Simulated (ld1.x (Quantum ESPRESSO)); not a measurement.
# Pseudopotential generation for At: RRKJ, PBE

Do these settings give a usable potential? It is generated, then checked for transferability, scattering, ghosts and hardness.

Program: ld1.x (Quantum ESPRESSO) 7.5. Reference atom: PBE, scalar-relativistic, spherical and spin-unpolarised. All values are calculated.

### 1 The design

The settings as typed:

| Item | Value |
| --- | --- |
| element | astatine (At, Z = 85) |
| type | norm-conserving RRKJ (Kleinman–Bylander form) |
| frozen core | [Xe] 4f14 |
| valence charge | 17 |
| reference configuration | 5d10 6s2 6p5 |
| partial waves | 6s (bound): rc 1.60 bohr; 6p (bound): rc 1.65 bohr; 5d (bound): rc 1.10 bohr; 5f channel at 0.05 Ry: rc 1.65 bohr |
| local potential | all-electron potential smoothed inside 0.90 bohr (lloc = -1) |
| core correction | Bessel-smoothed model core, default radius (core density twice the valence density) |

An earlier all-electron run gives the scale for the radii.

All-electron outer shells of the reference configuration (PBE, scalar-relativistic, ld1.x):

| shell | level (eV) | outermost node (bohr) | outermost maximum (bohr) |
| --- | --- | --- | --- |
| 5s | -186.52 | 0.43 | 0.74 |
| 5p | -116.83 | 0.46 | 0.82 |
| 5d | -39.62 | 0.49 | 0.97 |
| 6s | -19.37 | 0.93 | 1.70 |
| 6p | -6.67 | 1.07 | 2.19 |

### 2 Generating the potential

Contents of At.in:

```
 &input
   title='At', zed=85., rel=1, dft='PBE', iswitch=3,
   config='[Xe] 4f14 5d10 5f-2 6s2 6p5',
   nld=4, rlderiv=1.80, eminld=-5.0, emaxld=5.0, deld=0.02
 /
 &inputp
   pseudotype=2, tm=.false., rho0=0.02, lloc=-1, rcloc=0.90,
   nlcc=.true., new_core_ps=.true.,
   file_pseudopw='At.UPF', file_wfcaegen='ae.wfc', file_wfcncgen='nc.wfc', file_beta='beta', file_chi='chi'
 /
4
6S  1  0   2.00   0.00  1.60  1.60  0.0
6P  2  1   5.00   0.00  1.65  1.65  0.0
5D  3  2  10.00   0.00  1.10  1.10  0.0
5F  4  3  -2.00   0.05  1.65  1.65  0.0
 &test
   configts(1)='5d10 6s2 6p5'
 /
```

Run with:

```bash
ld1.x < At.in > At.out
```

The output, At.out (without the banner and most projector matrices):

```text
     Program LD1 v.7.5
     --------------------------- All-electron run ----------------------------

     At
     scalar relativistic calculation

     atomic number is 85.00
     dft =PBE   lsd =0 sic =0 latt =0  beta=0.20 tr2=1.0E-14
     Exchange-correlation= PBE
                           (   1   4   3   4   0   0   0)
     mesh =1285 r(mesh) = 100.21809 a.u. xmin = -7.00 dx = 0.01250
     1 Ry =  13.60569312 eV, c = 137.03599908

     n l     nl                  e(Ry)          e(Ha)          e(eV)
     1 0     1S 1( 2.00)     -7051.8143     -3525.9072    -95944.8215
     2 0     2S 1( 2.00)     -1278.3993      -639.1996    -17393.5081
     2 1     2P 1( 6.00)     -1086.8586      -543.4293    -14787.4641
     3 0     3S 1( 2.00)      -311.9139      -155.9569     -4243.8047
     3 1     3P 1( 6.00)      -257.5942      -128.7971     -3504.7476
     4 0     4S 1( 2.00)       -73.4660       -36.7330      -999.5559
     4 1     4P 1( 6.00)       -55.6838       -27.8419      -757.6169
     3 2     3D 1(10.00)      -204.8386      -102.4193     -2786.9709
     5 0     5S 1( 2.00)       -13.7093        -6.8546      -186.5245
     5 1     5P 1( 6.00)        -8.5867        -4.2934      -116.8281
     4 2     4D 1(10.00)       -35.9179       -17.9590      -488.6882
     4 3     4F 1(14.00)       -14.2949        -7.1475      -194.4923
     5 2     5D 1(10.00)        -2.9123        -1.4561       -39.6237
     6 0     6S 1( 2.00)        -1.4240        -0.7120       -19.3740
     6 1     6P 1( 5.00)        -0.4900        -0.2450        -6.6669

     final scf error:  7.9E-16 reached in  26 iterations

     Etot =  -45735.860677 Ry,  -22867.930338 Ha, -622268.085087 eV

     Ekin =   52288.473810 Ry,   26144.236905 Ha,  711420.928535 eV
     Encl = -114639.010834 Ry,  -57319.505417 Ha,-1559743.201325 eV
     Eh   =   17436.947746 Ry,    8718.473873 Ha,  237241.760040 eV
     Exc  =    -822.271400 Ry,    -411.135700 Ha,  -11187.572337 eV

     normalization and overlap integrals

     s(1S/1S) =  1.000000  <r> =   0.0153  <r2> =    0.0003  r(max) =   0.0093
     s(2S/2S) =  1.000000  <r> =   0.0643  <r2> =    0.0049  r(max) =   0.0541
     s(2P/2P) =  1.000000  <r> =   0.0588  <r2> =    0.0042  r(max) =   0.0454
     s(3S/3S) =  1.000000  <r> =   0.1659  <r2> =    0.0315  r(max) =   0.1526
     s(3P/3P) =  1.000000  <r> =   0.1685  <r2> =    0.0329  r(max) =   0.1545
     s(4S/4S) =  1.000000  <r> =   0.3632  <r2> =    0.1488  r(max) =   0.3438
     s(4P/4P) =  1.000000  <r> =   0.3884  <r2> =    0.1713  r(max) =   0.3614
     s(3D/3D) =  1.000000  <r> =   0.1528  <r2> =    0.0273  r(max) =   0.1265
     s(5S/5S) =  1.000000  <r> =   0.7885  <r2> =    0.6956  r(max) =   0.7370
     s(5P/5P) =  1.000000  <r> =   0.8950  <r2> =    0.9011  r(max) =   0.8248
     s(4D/4D) =  1.000000  <r> =   0.4064  <r2> =    0.1903  r(max) =   0.3706
     s(4F/4F) =  1.000000  <r> =   0.4177  <r2> =    0.2071  r(max) =   0.3270
     s(5D/5D) =  1.000000  <r> =   1.1226  <r2> =    1.4476  r(max) =   0.9703
     s(6S/6S) =  1.000000  <r> =   1.9533  <r2> =    4.3023  r(max) =   1.7029
     s(6P/6P) =  1.000000  <r> =   2.6349  <r2> =    7.9908  r(max) =   2.1866

     ------------------------ End of All-electron run ------------------------

     --------------------- Generating NC pseudopotential ---------------------

      Generating local potential from pseudized AE potential:
      Matching radius rcloc =   0.9000

      Local pseudo, rcloc= 0.889 Estimated cut-off energy=    31.38 Ry

      Computing core charge for nlcc:

       r > 0.78 : true rho core
      Core charge pseudized with two Bessel functions
      Integrated core pseudo-charge :  22.61

      Wfc   6S  rcut= 1.620  Estimated cut-off energy=       16.40 Ry
      Using 4 Bessel functions for this wfc, rho(0) = 0.020
      This function has    0 nodes for 0 < r <    1.620

      Wfc   6P  rcut= 1.661  Estimated cut-off energy=       60.67 Ry
      This function has    0 nodes for 0 < r <    1.661

      Wfc   5D  rcut= 1.113  Estimated cut-off energy=      187.51 Ry
      This function has    0 nodes for 0 < r <    1.113

      Wfc   5F  rcut= 1.661  Estimated cut-off energy=      103.30 Ry
      This function has    0 nodes for 0 < r <    1.661

     ------------------- End of pseudopotential generation -------------------

     [... the all-electron block is printed once more ...]


     Computing logarithmic derivative in   1.80150
     Computing logarithmic derivative in   1.80150
     Computing the partial wave expansion
     R is outside the sphere for l=    0 j= 0.00
     R is outside the sphere for l=    1 j= 0.00
     R is outside the sphere for l=    2 j= 0.00
     R is outside the sphere for l=    3 j= 0.00

     ---------------------- Testing the pseudopotential ----------------------

     At
     scalar relativistic calculation

     atomic number is 85.00   valence charge is 17.00
     dft =PBE   lsd =0 sic =0 latt =0  beta=0.20 tr2=1.0E-14
     mesh =1285 r(mesh) = 100.21809 xmin = -7.00 dx = 0.01250

     n l     nl             e AE (Ry)        e PS (Ry)    De AE-PS (Ry)
     3 2     5D   1(10.00)       -2.91229       -2.91233        0.00004
     1 0     6S   1( 2.00)       -1.42396       -1.42397        0.00001
     2 1     6P   1( 5.00)       -0.49001       -0.49000       -0.00000

     eps = 9.3E-15  iter =  4

     Etot =  -45735.860677 Ry,  -22867.930338 Ha, -622268.085087 eV
     Etotps =  -261.929769 Ry,    -130.964885 Ha,   -3563.736058 eV

     Ekin =      97.019013 Ry,      48.509507 Ha,    1320.010920 eV
     Encl =    -459.924596 Ry,    -229.962298 Ha,   -6257.592911 eV
     Ehrt =     161.880662 Ry,      80.940331 Ha,    2202.498616 eV
     Ecxc =     -96.248954 Ry,     -48.124477 Ha,   -1309.533727 eV
     (Ecc =     -69.358393 Ry,     -34.679197 Ha,    -943.669015 eV)
     Epseu=      35.344105 Ry,      17.672052 Ha,     480.881044 eV

     ---------------------- End of pseudopotential test ----------------------
```

It took 2 s on 1 thread of Neoverse-V1, shared host. (Generation and the later configuration tests together.)

Partial waves on a coarse radial grid (AE all-electron, PS pseudo):

| r (bohr) | 6s AE | 6s PS | 6p AE | 6p PS |
| --- | --- | --- | --- | --- |
| 0.082 | -0.0727 | 0.0285 | -0.0703 | 0.0073 |
| 0.165 | -0.0904 | 0.0545 | -0.0752 | 0.0285 |
| 0.248 | 0.2535 | 0.0754 | 0.1634 | 0.0600 |
| 0.330 | 0.2424 | 0.0910 | 0.2027 | 0.0965 |
| 0.413 | -0.0090 | 0.1034 | 0.0688 | 0.1333 |
| 0.495 | -0.2641 | 0.1158 | -0.1076 | 0.1647 |
| 0.578 | -0.4142 | 0.1330 | -0.2485 | 0.1882 |
| 0.660 | -0.4375 | 0.1589 | -0.3217 | 0.2022 |
| 0.742 | -0.3613 | 0.1968 | -0.3300 | 0.2081 |
| 0.825 | -0.2198 | 0.2487 | -0.2862 | 0.2093 |
| 0.908 | -0.0470 | 0.3135 | -0.2064 | 0.2104 |
| 0.990 | 0.1296 | 0.3872 | -0.1072 | 0.2165 |
| 1.072 | 0.2958 | 0.4664 | 0.0004 | 0.2318 |
| 1.155 | 0.4440 | 0.5472 | 0.1096 | 0.2594 |
| 1.238 | 0.5677 | 0.6238 | 0.2133 | 0.2997 |
| 1.320 | 0.6650 | 0.6915 | 0.3069 | 0.3502 |
| 1.402 | 0.7384 | 0.7484 | 0.3901 | 0.4076 |
| 1.485 | 0.7909 | 0.7932 | 0.4630 | 0.4678 |
| 1.568 | 0.8239 | 0.8241 | 0.5244 | 0.5250 |
| 1.650 | 0.8405 | 0.8405 | 0.5744 | 0.5744 |
| 1.733 | 0.8437 | 0.8437 | 0.6151 | 0.6151 |
| 1.815 | 0.8360 | 0.8360 | 0.6462 | 0.6462 |
| 1.898 | 0.8194 | 0.8194 | 0.6695 | 0.6695 |
| 1.980 | 0.7964 | 0.7964 | 0.6854 | 0.6854 |
| 2.062 | 0.7682 | 0.7682 | 0.6949 | 0.6949 |
| 2.145 | 0.7360 | 0.7360 | 0.6990 | 0.6990 |

### 3 Transferability test

Contents of At.test.in:

```
 &input
   title='At', zed=85., rel=1, dft='PBE', iswitch=2,
   config='[Xe] 4f14 5d10 5f-2 6s2 6p5'
 /
 &test
   file_pseudo='At.UPF', nconf=8,
   configts(1)='5d10 6s2 6p5',
   configts(2)='5d10 6s2 6p4',
   configts(3)='5d10 6s2 6p3',
   configts(4)='5d10 6s2 6p2',
   configts(5)='5d9 6s2 6p5',
   configts(6)='5d10 6s2 6p4.5',
   configts(7)='5d10 6s1 6p5',
   configts(8)='5d9 6s2 6p6'
 /
```

Run with:

```bash
ld1.x < At.test.in > At.test.out
```

At.test.out, the pseudopotential blocks:

```text
     ---------------------- Testing the pseudopotential ----------------------

     At
     scalar relativistic calculation

     atomic number is 85.00   valence charge is 17.00
     dft =PBE   lsd =0 sic =0 latt =0  beta=0.20 tr2=1.0E-14
     mesh =1285 r(mesh) = 100.21809 xmin = -7.00 dx = 0.01250

     n l     nl             e AE (Ry)        e PS (Ry)    De AE-PS (Ry)
     3 2     5D   1(10.00)       -2.91229       -2.91233        0.00004
     1 0     6S   1( 2.00)       -1.42396       -1.42397        0.00001
     2 1     6P   1( 5.00)       -0.49001       -0.49000       -0.00000

     eps = 2.8E-15  iter = 23

     Etot =  -45735.860677 Ry,  -22867.930339 Ha, -622268.085088 eV
     Etotps =  -261.929770 Ry,    -130.964885 Ha,   -3563.736072 eV

     Ekin =      97.019010 Ry,      48.509505 Ha,    1320.010879 eV
     Encl =    -459.924592 Ry,    -229.962296 Ha,   -6257.592858 eV
     Ehrt =     161.880661 Ry,      80.940331 Ha,    2202.498601 eV
     Ecxc =     -96.248953 Ry,     -48.124477 Ha,   -1309.533723 eV
     (Ecc =     -69.358393 Ry,     -34.679197 Ha,    -943.669015 eV)
     Epseu=      35.344104 Ry,      17.672052 Ha,     480.881030 eV

     ---------------------- End of pseudopotential test ----------------------

     ---------------------- Testing the pseudopotential ----------------------

     At
     [...]
     n l     nl             e AE (Ry)        e PS (Ry)    De AE-PS (Ry)
     3 2     5D   1(10.00)       -3.57084       -3.56511       -0.00572  !
     1 0     6S   1( 2.00)       -2.04817       -2.04622       -0.00195
     2 1     6P   1( 4.00)       -1.06332       -1.06232       -0.00100

     eps = 4.4E-15  iter = 22

     Etot =  -45735.090097 Ry,  -22867.545049 Ha, -622257.600817 eV
     Etotps =  -261.159270 Ry,    -130.579635 Ha,   -3553.252882 eV
     dEtot_ae =       0.770580 Ry
     dEtot_ps =       0.770500 Ry,   Delta E=       0.000080 Ry

     [...]
     ---------------------- End of pseudopotential test ----------------------

     ---------------------- Testing the pseudopotential ----------------------

     At
     [...]
     n l     nl             e AE (Ry)        e PS (Ry)    De AE-PS (Ry)
     3 2     5D   1(10.00)       -4.31089       -4.29803       -0.01286  !
     1 0     6S   1( 2.00)       -2.73701       -2.73241       -0.00461
     2 1     6P   1( 3.00)       -1.69580       -1.69359       -0.00221

     eps = 7.7E-15  iter = 23

     Etot =  -45733.715500 Ry,  -22866.857750 Ha, -622238.898465 eV
     Etotps =  -259.785613 Ry,    -129.892806 Ha,   -3534.563328 eV
     dEtot_ae =       2.145177 Ry
     dEtot_ps =       2.144157 Ry,   Delta E=       0.001020 Ry

     [...]
     ---------------------- End of pseudopotential test ----------------------

     ---------------------- Testing the pseudopotential ----------------------

     At
     [...]
     n l     nl             e AE (Ry)        e PS (Ry)    De AE-PS (Ry)
     3 2     5D   1(10.00)       -5.11648       -5.09737       -0.01911  !
     1 0     6S   1( 2.00)       -3.47531       -3.46834       -0.00697  !
     2 1     6P   1( 2.00)       -2.37418       -2.37180       -0.00238

     eps = 7.9E-15  iter = 19

     Etot =  -45731.684975 Ry,  -22865.842487 Ha, -622211.271761 eV
     Etotps =  -257.756519 Ry,    -128.878260 Ha,   -3506.956102 eV
     dEtot_ae =       4.175703 Ry
     dEtot_ps =       4.173251 Ry,   Delta E=       0.002452 Ry

     [...]
     ---------------------- End of pseudopotential test ----------------------

     ---------------------- Testing the pseudopotential ----------------------

     At
     [...]
     n l     nl             e AE (Ry)        e PS (Ry)    De AE-PS (Ry)
     3 2     5D   1( 9.00)       -3.92796       -3.90647       -0.02148  !
     1 0     6S   1( 2.00)       -2.20735       -2.18686       -0.02049  !
     2 1     6P   1( 5.00)       -1.15828       -1.15015       -0.00813  !

     eps = 6.4E-15  iter = 16

     Etot =  -45732.452603 Ry,  -22866.226301 Ha, -622221.715877 eV
     Etotps =  -258.527395 Ry,    -129.263698 Ha,   -3517.444405 eV
     dEtot_ae =       3.408074 Ry
     dEtot_ps =       3.402375 Ry,   Delta E=       0.005699 Ry

     [...]
     ---------------------- End of pseudopotential test ----------------------

     ---------------------- Testing the pseudopotential ----------------------

     At
     [...]
     n l     nl             e AE (Ry)        e PS (Ry)    De AE-PS (Ry)
     3 2     5D   1(10.00)       -3.22997       -3.22739       -0.00258
     1 0     6S   1( 2.00)       -1.72665       -1.72580       -0.00085
     2 1     6P   1( 4.50)       -0.76812       -0.76768       -0.00043

     eps = 5.8E-15  iter = 25

     Etot =  -45735.547077 Ry,  -22867.773539 Ha, -622263.818345 eV
     Etotps =  -261.616115 Ry,    -130.808057 Ha,   -3559.468572 eV
     dEtot_ae =       0.313600 Ry
     dEtot_ps =       0.313656 Ry,   Delta E=      -0.000056 Ry

     [...]
     ---------------------- End of pseudopotential test ----------------------

     ---------------------- Testing the pseudopotential ----------------------

     At
     [...]
     n l     nl             e AE (Ry)        e PS (Ry)    De AE-PS (Ry)
     3 2     5D   1(10.00)       -3.68825       -3.67361       -0.01463  !
     1 0     6S   1( 1.00)       -2.12156       -2.11753       -0.00403
     2 1     6P   1( 5.00)       -1.11603       -1.11363       -0.00240

     eps = 8.4E-15  iter = 31

     Etot =  -45734.094983 Ry,  -22867.047492 Ha, -622244.061601 eV
     Etotps =  -260.165238 Ry,    -130.082619 Ha,   -3539.728387 eV
     dEtot_ae =       1.765694 Ry
     dEtot_ps =       1.764532 Ry,   Delta E=       0.001161 Ry

     [...]
     ---------------------- End of pseudopotential test ----------------------

     ---------------------- Testing the pseudopotential ----------------------

     At
     [...]
     n l     nl             e AE (Ry)        e PS (Ry)    De AE-PS (Ry)
     3 2     5D   1( 9.00)       -3.24909       -3.23849       -0.01061  !
     1 0     6S   1( 2.00)       -1.56272       -1.54760       -0.01512  !
     2 1     6P   1( 6.00)       -0.56167       -0.55627       -0.00539  !

     eps = 9.3E-15  iter = 17

     Etot =  -45733.306844 Ry,  -22866.653422 Ha, -622233.338416 eV
     Etotps =  -259.375279 Ry,    -129.687639 Ha,   -3528.980445 eV
     dEtot_ae =       2.553833 Ry
     dEtot_ps =       2.554491 Ry,   Delta E=      -0.000658 Ry

     [...]
     ---------------------- End of pseudopotential test ----------------------
```

Energies count from the reference configuration 5d10 6s2 6p5; the error is all-electron less pseudo.

| valence configuration | charge | ΔE all-electron (eV) | error AE − PS (meV) |
| --- | --- | --- | --- |
| 5d10 6s2 6p4 | +1 | 10.484 | +1.1 |
| 5d10 6s2 6p3 | +2 | 29.187 | +14 |
| 5d10 6s2 6p2 | +3 | 56.813 | +33 |
| 5d9 6s2 6p5 | +1 | 46.369 | +78 |
| 5d10 6s2 6p4.5 | +0.5 | 4.267 | -0.8 |
| 5d10 6s1 6p5 | +1 | 24.023 | +16 |
| 5d9 6s2 6p6 | 0 | 34.747 | -9.0 |

### 4 Logarithmic derivatives

Taken from the files of the generation run. The phase is arctan(r·u′/u) with u = r·R, unwrapped, with energies in Ry. A pole is an energy at which the radial function vanishes at the test radius. The pseudo phase is shifted by a multiple of π to meet the all-electron one at the reference energy. Levels narrower than the energy grid can be missing from the poles. The last column is the largest difference on the grid between −1 and +1 Ry.

| channel | radius (bohr) | reference (Ry) | poles AE | poles PS | window around the reference with phases within 0.05 rad (Ry) | largest difference near zero (rad) |
| --- | --- | --- | --- | --- | --- | --- |
| s | 1.80 | -1.42 | 4.25 | 4.15 | the whole range | 0.002 |
| p | 1.80 | -0.49 | none | 1.95 | below 0.3 | 0.333 |
| d | 1.80 | -2.91 | -2.08 | -2.08 | below 3.6 | 0.004 |
| f | 1.80 | 0.05 | 4.72 | 4.77 | the whole range | 0.001 |

Phases (rad) along the scan:

| E (Ry) | p AE | p PS | s AE | s PS |
| --- | --- | --- | --- | --- |
| -5.00 | 1.316 | 1.285 | 1.193 | 1.234 |
| -4.48 | 1.295 | 1.267 | 1.147 | 1.169 |
| -3.96 | 1.271 | 1.245 | 1.083 | 1.098 |
| -3.44 | 1.242 | 1.219 | 0.991 | 1.001 |
| -2.92 | 1.208 | 1.186 | 0.849 | 0.856 |
| -2.40 | 1.163 | 1.145 | 0.614 | 0.618 |
| -1.88 | 1.105 | 1.090 | 0.219 | 0.220 |
| -1.36 | 1.024 | 1.015 | -0.314 | -0.314 |
| -0.84 | 0.906 | 0.903 | -0.763 | -0.762 |
| -0.32 | 0.722 | 0.721 | -1.039 | -1.038 |
| 0.20 | 0.427 | 0.390 | -1.203 | -1.202 |
| 0.72 | -0.012 | -0.217 | -1.308 | -1.307 |
| 1.24 | -0.486 | -0.928 | -1.380 | -1.379 |
| 1.76 | -0.836 | -1.423 | -1.432 | -1.432 |
| 2.28 | -1.056 | -1.831 | -1.472 | -1.473 |
| 2.80 | -1.194 | -2.408 | -1.505 | -1.506 |
| 3.32 | -1.287 | -3.276 | -1.532 | -1.534 |
| 3.84 | -1.353 | -3.869 | -1.555 | -1.558 |
| 4.36 | -1.403 | -4.149 | -1.575 | -1.579 |
| 4.88 | -1.441 | -4.299 | -1.594 | -1.599 |

### 5 Plane-wave convergence, by spherical Bessel functions

A separate test, outside the generator: the pseudo-atom's Hamiltonian at the reference potential is diagonalised in spherical Bessel functions j_l(qr) that vanish at 20 bohr, with q² up to the cutoff.

All-electron valence levels (Ry): 6s -1.4240, 6p -0.4900, 5d -2.9123. The lowest levels of each channel (Ry) by cutoff; the last column sums, over occupied levels, occupation times the distance from the level at 400 Ry. A positive value at high cutoff is not a bound level.

| cutoff (Ry) | s #1 | s #2 | s #3 | p #1 | p #2 | d #1 | f #1 | Σ f·Δε (mRy) |
| --- | --- | --- | --- | --- | --- | --- | --- | --- |
| 8 | -4.4635 | -1.3377 | -0.0424 | -0.5173 | 0.0247 | -0.4387 | 0.1138 | 25046.7 |
| 15 | -14.9178 | -1.4010 | -0.0540 | -0.6300 | 0.0208 | -1.3329 | 0.1138 | 16540.8 |
| 25 | -27.8383 | -1.4127 | -0.0543 | -3.0538 | -0.3379 | -2.3205 | 0.1138 | 6702.3 |
| 40 | -37.9268 | -1.4236 | -0.0544 | -10.1496 | -0.4855 | -2.8291 | 0.1138 | 857.2 |
| 55 | -41.7070 | -1.4240 | -0.0583 | -13.7054 | -0.4898 | -2.8697 | 0.1138 | 429.1 |
| 70 | -43.4166 | -1.4242 | -1.3456 | -15.4612 | -0.4899 | -2.8723 | 0.1138 | 403.0 |
| 100 | -44.6265 | -4.0353 | -1.4240 | -17.2400 | -0.4900 | -2.8964 | 0.1138 | 160.8 |
| 140 | -44.9638 | -5.3502 | -1.4240 | -17.8145 | -0.4900 | -2.9116 | 0.1138 | 8.7 |
| 200 | -45.0162 | -5.6504 | -1.4240 | -17.9417 | -0.4900 | -2.9122 | 0.1138 | 2.1 |
| 230 | -45.0181 | -5.6680 | -1.4240 | -17.9486 | -0.4900 | -2.9124 | 0.1138 | 0.7 |
| 300 | -45.0190 | -5.6748 | -1.4240 | -17.9504 | -0.4900 | -2.9124 | 0.1138 | 0.3 |
| 400 | -45.0190 | -5.6752 | -1.4240 | -17.9505 | -0.4900 | -2.9124 | 0.1138 | 0.0 |

The sum stays within 10 mRy from 140 Ry and within 1 mRy from 230 Ry. The sum leaves out empty levels, which can need more. Ghost test: ghost states, bound below the all-electron valence or empty levels of the same l: s at -612.5 eV, p at -244.2 eV, s at -77.2 eV.

### 6 What came out

```
                                                quantity                                             value
               cutoffs for 10 and 1 mRy, occupied levels                                 140 Ry and 230 Ry
                                            bound ghosts  s at -612.51 eV, p at -244.23 eV, s at -77.22 eV
                            largest test error (AE − PS)                          +78 meV, for 5d9 6s2 6p5
largest phase difference near zero energy, channels read                                         0.333 rad
```

In words: A bound ghost (s, p) makes it unfit for use: electrons can fall into a state that the atom doesn't have. By total energies transferability is fair: the largest error is 78 meV on 46.4 eV, for 5d9 6s2 6p5. That test lies far up in energy; among those under 40 eV, nearer to bonding, the largest error is 16 meV. The potential is very hard: the looser tolerance needs 140 Ry. The slowest occupied level is 5d: taken alone it needs 140 Ry to come within 1 mRy, against 45 Ry for 6p. Near zero energy the largest phase difference among the channels read is 0.33 rad, in the p channel. The pseudo curves have a pole with no partner nearby in the atom's: p at 1.95 Ry. At positive energy that is a spurious or a displaced resonance.
